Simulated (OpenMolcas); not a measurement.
# CH2OSSi (SMILES O=C1[SiH2]S1) at HF/MIDI (max step 0.1)

Aim: an optimisation with harmonic vibrations of CH2OSSi. 

The calculation is run with OpenMolcas 26.06.

4 further runs of the same task are left out: 1 that didn't finish, 3 set aside as unsound or not needed.

**1. The system as given**

CH2OSSi: 6 atoms, total charge 0, spin state singlet. As SMILES, `O=C1[SiH2]S1`. All atoms were displaced at random from a relaxed shape. The run starts from this shape.

Bond lengths: O1–C2 1.280 Å, C2–Si3 1.805 Å, C2–S4 1.708 Å, Si3–S4 2.224 Å, Si3–H5 1.433 Å, Si3–H6 1.444 Å. Angles: O1–C2–Si3 152.0°, O1–C2–S4 129.3°, Si3–C2–S4 78.5°, C2–Si3–S4 48.8°, C2–S4–Si3 52.7°, C2–Si3–H5 112.9°, C2–Si3–H6 120.7°, S4–Si3–H5 109.1°, S4–Si3–H6 114.1°, H5–Si3–H6 125.1°.

**2. An optimisation with harmonic vibrations at HF/MIDI (max step 0.1)**

input.xyz reads:

```xyz
6

O     -0.636010    -2.066108     0.534569
C     -0.422571    -0.877357     0.109567
Si     0.511122     0.667877     0.095926
S     -1.384050     0.092822    -0.915569
H      1.574206     0.669358    -0.865064
H      0.345643     1.637759     1.152262
```

mol.input reads:

```
>>> EXPORT MOLCAS_PRINT=2

&GATEWAY
 BasLib=$CurrDir
 Coord=input.xyz
 Basis=MIDI
 Group=NoSym
>>> EXPORT MOLCAS_MAXITER=40
>>> Do While

&SEWARD

&SCF
 PrOrbitals=0

&SLAPAF
 MaxStep=0.1
 Baker
>>> EndDo
>>> COPY $Project.Opt.xyz $CurrDir/final.xyz
>>> COPY $Project.slapaf.h5 $CurrDir/final.slapaf.h5

&MCKINLEY

&MCLR
 Thermochemistry
 1
 1.0
 298.15
 1000
 End of PT
```

The basis set MIDI is read from a file made from the Basis Set Exchange's data (not shown).

Run with:

```sh
$ export MOLCAS_MEM=300
$ pymolcas mol.input > mol.log
```

Standard output:

```text
--- Start Module: gateway ---

                                              &GATEWAY

                       available to each process: 300 MB of memory, 1 thread

 Basis Set     1 Label: O.MIDI
 Basis set is read from library:.
 basistype.tbl is not found

 Basis Set     2 Label: C.MIDI
 Basis set is read from library:.
 basistype.tbl is not found

 Basis Set     3 Label: SI.MIDI
 Basis set is read from library:.
 basistype.tbl is not found

 Basis Set     4 Label: S.MIDI
 Basis set is read from library:.
 basistype.tbl is not found

 Basis Set     5 Label: H.MIDI
 Basis set is read from library:.
 basistype.tbl is not found

++    Symmetry information:
      ---------------------

                    Character Table for C1

                             E
                    a        1  x, y, xy, Rz, z, xz, Ry, yz, Rx, I
--

++    Basis set information:
      ----------------------

      Basis set label: O.MIDI.........

      Electronic valence basis set:
      ------------------
      Associated Effective Charge   8.000000 au
      Associated Actual Charge      8.000000 au
      Nuclear Model: Point charge

      Shell  nPrim  nBasis  Cartesian Spherical Contaminant
         s       6       3        X
         p       3       2        X

      Basis set label: C.MIDI.........

      Electronic valence basis set:
      ------------------
      Associated Effective Charge   6.000000 au
      Associated Actual Charge      6.000000 au
      Nuclear Model: Point charge

      Shell  nPrim  nBasis  Cartesian Spherical Contaminant
         s       6       3        X
         p       3       2        X

      Basis set label: SI.MIDI.........

      Electronic valence basis set:
      ------------------
      Associated Effective Charge  14.000000 au
      Associated Actual Charge     14.000000 au
      Nuclear Model: Point charge

      Shell  nPrim  nBasis  Cartesian Spherical Contaminant
         s       9       4        X
         p       6       3        X

      Basis set label: S.MIDI.........

      Electronic valence basis set:
      ------------------
      Associated Effective Charge  16.000000 au
      Associated Actual Charge     16.000000 au
      Nuclear Model: Point charge

      Shell  nPrim  nBasis  Cartesian Spherical Contaminant
         s       9       4        X
         p       6       3        X

      Basis set label: H.MIDI.........

      Electronic valence basis set:
      ------------------
      Associated Effective Charge   1.000000 au
      Associated Actual Charge      1.000000 au
      Nuclear Model: Point charge

      Shell  nPrim  nBasis  Cartesian Spherical Contaminant
         s       3       2        X
--

++    Molecular structure info:
      -------------------------

                    ************************************************
                    **** Cartesian Coordinates / bohr, angstrom ****
                    ************************************************

     Center  Label                x              y              z                     x              y              z
        1      O1              -1.201885      -3.904378       1.010189             -0.636010      -2.066108       0.534569
        2      C2              -0.798543      -1.657964       0.207052             -0.422571      -0.877357       0.109567
        3      SI3              0.965881       1.262105       0.181274              0.511122       0.667877       0.095926
        4      S4              -2.615475       0.175408      -1.730175             -1.384050       0.092822      -0.915569
        5      H5               2.974818       1.264903      -1.634734              1.574206       0.669358      -0.865064
        6      H6               0.653171       3.094916       2.177460              0.345643       1.637759       1.152262

                    ***************************************
                    *    InterNuclear Distances / bohr    *
                    ***************************************

               1 O1            2 C2            3 SI3           4 S4            5 H5            6 H6
    1 O1       0.000000
    2 C2       2.419522        0.000000
    3 SI3      5.663820        3.411841        0.000000
    4 S4       5.113950        3.227281        4.202458        0.000000
    5 H5       7.152757        5.116013        2.708085        5.696270        0.000000
    6 H6       7.334430        5.346013        2.727956        5.871727        4.824087        0.000000

                    *******************************************
                    *    InterNuclear Distances / angstrom    *
                    *******************************************

               1 O1            2 C2            3 SI3           4 S4            5 H5            6 H6
    1 O1       0.000000
    2 C2       1.280356        0.000000
    3 SI3      2.997164        1.805469        0.000000
    4 S4       2.706186        1.707804        2.223845        0.000000
    5 H5       3.785076        2.707277        1.433057        3.014336        0.000000
    6 H6       3.881213        2.828988        1.443572        3.107184        2.552797        0.000000

                    **************************************
                    *    Valence Bond Angles / degree    *
                    **************************************
                          Atom centers                 Phi
                      5 H5       3 SI3      6 H6       125.10
--

            Nuclear Potential Energy            192.85865662 au

--- Stop Module: gateway /rc=_RC_ALL_IS_WELL_ ---

>>> EXPORT MOLCAS_MAXITER = 40

--- Start Module: seward ---

                                              &SEWARD

[... 86 lines left out ...]
++ Convergence information
[... 23 lines left out ...]
 *                                             SCF/KS-DFT Program, Final results                                             *
[... 126 lines left out ...]
 Convergence test a la Baker.
[... 2 lines left out ...]
 Convergence criterion on energy change <=: 1.0E-06
[... 38 lines left out ...]
                +  Value      Threshold Converged? +
[... 103 lines left out ...]
                +  Value      Threshold Converged? +
[... 69 lines left out ...]
                +  Value      Threshold Converged? +
[... 70 lines left out ...]
                +  Value      Threshold Converged? +
[... 71 lines left out ...]
                +  Value      Threshold Converged? +
[... 72 lines left out ...]
                +  Value      Threshold Converged? +
[... 73 lines left out ...]
                +  Value      Threshold Converged? +
[... 71 lines left out ...]
                +  Value      Threshold Converged? +
[... 71 lines left out ...]
                +  Value      Threshold Converged? +
[... 71 lines left out ...]
                +  Value      Threshold Converged? +
[... 71 lines left out ...]
                +  Value      Threshold Converged? +
[... 71 lines left out ...]
                +  Value      Threshold Converged? +
[... 71 lines left out ...]
                +  Value      Threshold Converged? +
[... 71 lines left out ...]
                +  Value      Threshold Converged? +
[... 71 lines left out ...]
                +  Value      Threshold Converged? +
[... 71 lines left out ...]
                +  Value      Threshold Converged? +
[... 71 lines left out ...]
                +  Value      Threshold Converged? +
[... 71 lines left out ...]
                +  Value      Threshold Converged? +
[... 71 lines left out ...]
                +  Value      Threshold Converged? +
[... 18 lines left out ...]
  NOTE: on convergence the final predicted structure will be printed here.
[... 105 lines left out ...]
      Nuclear repulsion energy =  183.94730348
[... 52 lines left out ...]
       Convergence after   7 Iterations
[... 41 lines left out ...]
      Dipole Moment (debye):
[... 47 lines left out ...]
     SCF energy =                  -796.0971028374
[... 60 lines left out ...]
      Perturbation no:    2 converged in    9 steps.
[... 26 lines left out ...]
      Perturbation no:    5 converged in    9 steps.
[... 26 lines left out ...]
      Perturbation no:    8 converged in    9 steps.
[... 26 lines left out ...]
      Perturbation no:   11 converged in    8 steps.
[... 28 lines left out ...]
      Perturbation no:   14 converged in    8 steps.
[... 32 lines left out ...]
      Perturbation no:   17 converged in    7 steps.
[... 26 lines left out ...]
      Perturbation no:   20 converged in   10 steps.
[... 261 lines left out ...]
 Thermal contributions to INTERNAL ENERGY:
[... 83 lines left out ...]
 Thermal contributions to INTERNAL ENERGY:
[... 546 lines left out ...]
     SCF energy =                  -796.0971028374
[... 60 lines left out ...]
      Perturbation no:    2 converged in    9 steps.
[... 26 lines left out ...]
      Perturbation no:    5 converged in    9 steps.
[... 26 lines left out ...]
      Perturbation no:    8 converged in    9 steps.
[... 26 lines left out ...]
      Perturbation no:   11 converged in    8 steps.
[... 28 lines left out ...]
      Perturbation no:   14 converged in    8 steps.
[... 32 lines left out ...]
      Perturbation no:   17 converged in    7 steps.
[... 26 lines left out ...]
      Perturbation no:   20 converged in   10 steps.
[... 261 lines left out ...]
 Thermal contributions to INTERNAL ENERGY:
[... 227 lines left out ...]
            Freq.     218.51    240.62    330.51    374.07    496.60    555.58

                        13        14        15        16        17        18

            Freq.     577.52    616.60    681.27   1302.72   1987.35   2180.46

 Masses:
 =======
  16  12  28  32   1   2

 Frequencies:
 ============
                         1         2         3         4         5         6

            Freq.       0.03      0.04      0.04      3.17      3.72      5.06

                         7         8         9        10        11        12

            Freq.     227.04    271.60    368.74    378.96    507.78    565.12

                        13        14        15        16        17        18

            Freq.     589.63    620.22    688.31   1567.55   1987.44   2180.68

 Masses:
 =======
  16  12  28  32   1   3

 Frequencies:
 ============
                         1         2         3         4         5         6

            Freq.       0.03      0.04      0.04      3.09      3.68      5.00

                         7         8         9        10        11        12

            Freq.     218.51    240.57    330.44    374.10    496.71    555.61

                        13        14        15        16        17        18

            Freq.     577.55    616.60    681.32   1302.78   1987.35   2180.36

  Full substitutions:
  -----------------------

 Masses:
 =======
  16  12  28  32   2   2

 Frequencies:
 ============
                         1         2         3         4         5         6

            Freq.       0.03      0.04      0.04      3.11      3.66      5.01

                         7         8         9        10        11        12

            Freq.     222.72    244.13    340.87    367.13    460.83    488.77

                        13        14        15        16        17        18

            Freq.     549.53    597.08    649.73   1540.28   1595.30   1987.73

 Masses:
 =======
  16  12  28  32   3   3

 Frequencies:
 ============
                         1         2         3         4         5         6

            Freq.       0.03      0.04      0.04      2.97      3.58      4.91

                         7         8         9        10        11        12

            Freq.     207.48    212.91    288.24    349.78    412.78    426.36

                        13        14        15        16        17        18

            Freq.     539.00    587.67    639.93   1270.19   1334.85   1987.58

 Masses:
 =======
  16  13  28  32   1   1

 Frequencies:
 ============
                         1         2         3         4         5         6

            Freq.       0.03      0.04      0.04      3.26      3.75      5.10

                         7         8         9        10        11        12

            Freq.     229.43    320.80    373.41    443.96    528.92    584.88

                        13        14        15        16        17        18

            Freq.     607.52    662.45    723.37   1940.62   2160.30   2200.23

 Masses:
 =======
  16  14  28  32   1   1

 Frequencies:
 ============
                         1         2         3         4         5         6

            Freq.       0.03      0.04      0.04      3.26      3.74      5.08

                         7         8         9        10        11        12

            Freq.     225.78    319.26    372.67    440.94    525.42    575.45

                        13        14        15        16        17        18

            Freq.     603.22    660.34    719.78   1900.17   2160.21   2200.22

 Masses:
 =======
  18  12  28  32   1   1

 Frequencies:
 ============
                         1         2         3         4         5         6

            Freq.       0.03      0.04      0.04      3.25      3.69      4.94

                         7         8         9        10        11        12

            Freq.     232.03    320.63    365.93    445.54    529.86    593.98

                        13        14        15        16        17        18

            Freq.     602.40    663.87    726.53   1942.99   2160.36   2200.23

 Masses:
 =======
  17  12  28  32   1   1

 Frequencies:
 ============
                         1         2         3         4         5         6

            Freq.       0.03      0.04      0.04      3.26      3.72      5.02

                         7         8         9        10        11        12

            Freq.     232.68    321.44    369.89    446.23    531.14    595.03

                        13        14        15        16        17        18

            Freq.     607.11    664.27    727.24   1963.75   2160.40   2200.23

 Masses:
 =======
  16  12  29  32   1   1

 Frequencies:
 ============
                         1         2         3         4         5         6

            Freq.       0.03      0.04      0.04      3.24      3.73      5.11

                         7         8         9        10        11        12

            Freq.     232.57    322.21    372.65    446.46    530.81    596.10

                        13        14        15        16        17        18

            Freq.     608.95    664.17    726.50   1986.99   2159.84   2198.31

 Masses:
 =======
  16  12  30  32   1   1

 Frequencies:
 ============
                         1         2         3         4         5         6

            Freq.       0.03      0.04      0.04      3.22      3.72      5.10

                         7         8         9        10        11        12

            Freq.     231.82    322.08    371.12    445.96    529.21    595.97

                        13        14        15        16        17        18

            Freq.     605.89    663.68    725.06   1986.94   2159.28   2196.53

 Masses:
 =======
  16  12  28  34   1   1

 Frequencies:
 ============
                         1         2         3         4         5         6

            Freq.       0.03      0.04      0.04      3.22      3.72      5.09

                         7         8         9        10        11        12

            Freq.     231.84    322.31    371.05    446.85    526.63    595.91

                        13        14        15        16        17        18

            Freq.     610.43    664.53    727.50   1987.02   2160.45   2200.23

 Masses:
 =======
  16  12  28  33   1   1

 Frequencies:
 ============
                         1         2         3         4         5         6

            Freq.       0.03      0.04      0.04      3.24      3.73      5.10

                         7         8         9        10        11        12

            Freq.     232.57    322.33    372.61    446.92    529.45    596.06

                        13        14        15        16        17        18

            Freq.     611.28    664.63    727.77   1987.03   2160.45   2200.23

 Masses:
 =======
  16  12  28  36   1   1

 Frequencies:
 ============
                         1         2         3         4         5         6

            Freq.       0.03      0.04      0.04      3.19      3.68      5.07

                         7         8         9        10        11        12

            Freq.     230.45    322.29    368.07    446.71    521.33    595.63

                        13        14        15        16        17        18

            Freq.     608.94    664.35    727.01   1987.00   2160.45   2200.23

--

      The response parameters are written to the file RESP.
--- Stop Module: mclr /rc=_RC_ALL_IS_WELL_ ---
--- Module mclr spent 1 second ---

.##################.
.# Happy landing! #.
.##################.

    Timing: Wall=27.44 User=21.83 System=4.70
```

Wall time 28 s (1 thread of Intel Xeon 6975P-C (Granite Rapids), shared host); peak memory 0.26 GiB.

**3. Results**

Level: HF/MIDI (max step 0.1).

```
                                                           quantity             value
                                                       total energy     -796.09710 Eh
                                                      dipole moment            4.13 D
                                                        HOMO energy          -9.55 eV
                                                        LUMO energy           1.69 eV
                                                      HOMO–LUMO gap          11.25 eV
                                         lowest harmonic wavenumber          233 cm⁻¹
                                        highest harmonic wavenumber         2200 cm⁻¹
                                                  zero-point energy       64.9 kJ/mol
ideal-gas entropy at 298.15 K and 1 atm (symmetry number 1 as used)  72.5 cal/(mol K)
```

In words: At the final geometry: Bond lengths: O1–C2 1.172 Å, C2–Si3 1.933 Å, Si3–S4 2.285 Å, Si3–H5 1.502 Å, Si3–H6 1.502 Å. Angles: O1–C2–Si3 159.0°, C2–Si3–S4 56.4°, C2–Si3–H5 114.8°, C2–Si3–H6 114.8°, S4–Si3–H5 116.3°, S4–Si3–H6 116.3°, H5–Si3–H6 121.3°. A long bond or contact: C2–S4 2.019 Å. All 12 modes are real, so the shape is a minimum at this level.
